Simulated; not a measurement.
# B3Br: one candidate structure

Where does B3Br go from the start given, anti-ScCl3 type (R-3, No. 148)?

Computed with an electronic-structure code (DFT PBE, scalar-relativistic, plane waves, PAW, unless a step's input says otherwise).

## 1. Starting point

Symmetry: R-3, No. 148, trigonal system. Conventional cell: a = 5.078 Å, b = 5.078 Å, c = 14.144 Å, α = 90.00°, β = 90.00°, γ = 120.00°. B (site symmetry 1) is surrounded by 2 Br at 2.05 Å. Br (site symmetry 3) is surrounded by 6 B at 2.05 Å.

Coordinates:

```xyz
8
Lattice="2.5392 1.4660 4.7146 -2.5392 1.4660 4.7146 0.0000 -2.9320 4.7146" Properties=species:S:1:pos:R:3 pbc="T T T"
B    -0.8463   -1.4661    5.8743
B     1.6929    0.0001    5.8743
B    -0.8466    1.4660    5.8743
B     0.8463    1.4661    8.2693
B    -1.6929   -0.0001    8.2693
B     0.8466   -1.4660    8.2693
Br    0.0000    0.0000    4.7141
Br    0.0000    0.0000    9.4296
```

This is candidate A: anti-ScCl3 type (R-3, No. 148).

## 2. Quick check of gap, pressure and forces (candidate A)

input.yaml reads:

```yaml
crystal:
  lattice:
    - [2.5391800352, 1.4659962768, 4.7145640491]
    - [-2.5391800352, 1.4659962768, 4.7145640491]
    - [0.0, -2.9319925537, 4.7145640491]
  atoms:
    - { symbol: B, position: [0.082, 0.4153, 0.7487] }
    - { symbol: B, position: [0.7487, 0.082, 0.4153] }
    - { symbol: B, position: [0.4153, 0.7487, 0.082] }
    - { symbol: B, position: [0.918, 0.5847, 0.2513] }
    - { symbol: B, position: [0.2513, 0.918, 0.5847] }
    - { symbol: B, position: [0.5847, 0.2513, 0.918] }
    - { symbol: Br, position: [0.3333, 0.3333, 0.3333] }
    - { symbol: Br, position: [0.6667, 0.6667, 0.6667] }
basis:
  ecutwfc: 420
kpoints:
  mp_grid: { grid: [6, 6, 6] }
hamiltonian:
  xc: pbe
scf:
  occupations: { method: gaussian, width: 0.1 }
  lower_state_search: "off"
output:
  forces: true
  stress: true
  eigenvalues: true
```

Command:

```
> dft run input.yaml --threads 1 --pin off --max-ram 2560MiB --backend cpu --events-out ev --progress --plain --runs-dir out
```

Log, shortened:

```text
Warning: RAYON_NUM_THREADS=1 ignored (pool sized by the plan → 1); use --threads N
[...]
Pseudopotentials: kind: paw
Pseudopotential: B, paw, valence charge 3, recommended cutoff 420 eV (normal), B.paw
Pseudopotential: Br, paw, valence charge 7, recommended cutoff 420 eV (normal), Br.paw
Functional definition: PBE
[...]
Crystal: 8 atoms, lattice volume = 105.298 Å³
Basis set: ecut = 420 eV, 2097 PW (Γ), exchange–correlation on 80×80×80 points (8 copies of the dense FFT grid, shifted against one another)
Bands: 24, of which v1, the nominal top of the filled ones, is band 16 counted from 1 (15 counted from 0)
Symmetry: 6 space group operations
Space group: R-3 (ITA 148), of the structure as read, at distance tolerance 4.7e-5 Å
[...]
Fermi energy:    7.531638 eV
[...]
--- Forces (eV/Å), atoms counted from 1 ---
  atom   1  B      1.21177570    -1.85906442     2.87936444
  atom   2  B      1.00410917     1.97896075     2.87936444
  atom   3  B     -2.21588487    -0.11989633     2.87936444
  atom   4  B     -1.21177570     1.85906442    -2.87936444
  atom   5  B     -1.00410917    -1.97896075    -2.87936444
  atom   6  B      2.21588487     0.11989633    -2.87936444
  atom   7  Br     0.00000000     0.00000000    -0.00162300
  atom   8  Br    -0.00000000    -0.00000000     0.00162300
[...]
--- Stress (GPa, compression-positive) ---
       17.894547      -0.000000       0.000000
        0.000000      17.894547       0.000000
        0.000000       0.000000       4.235853
  P = ⅓ Tr σ = 13.3416 GPa (133.416 kbar)
--- Band table (eV; the first three rows and the last of 40) ---
[... band rows left out ...]
[...]
```

It took 7.5 s on 1 thread of Intel Xeon Platinum 8259CL at 2.50GHz (Skylake/Cascade Lake), shared host; peak memory 0.45 GiB.

From the probe: pressure 13.3 GPa, largest force 3.64 eV/Å, gap on this mesh none (metal). Stress or forces are large, so a loose relaxation on a coarse mesh comes first.

[end of part 1 of 4]
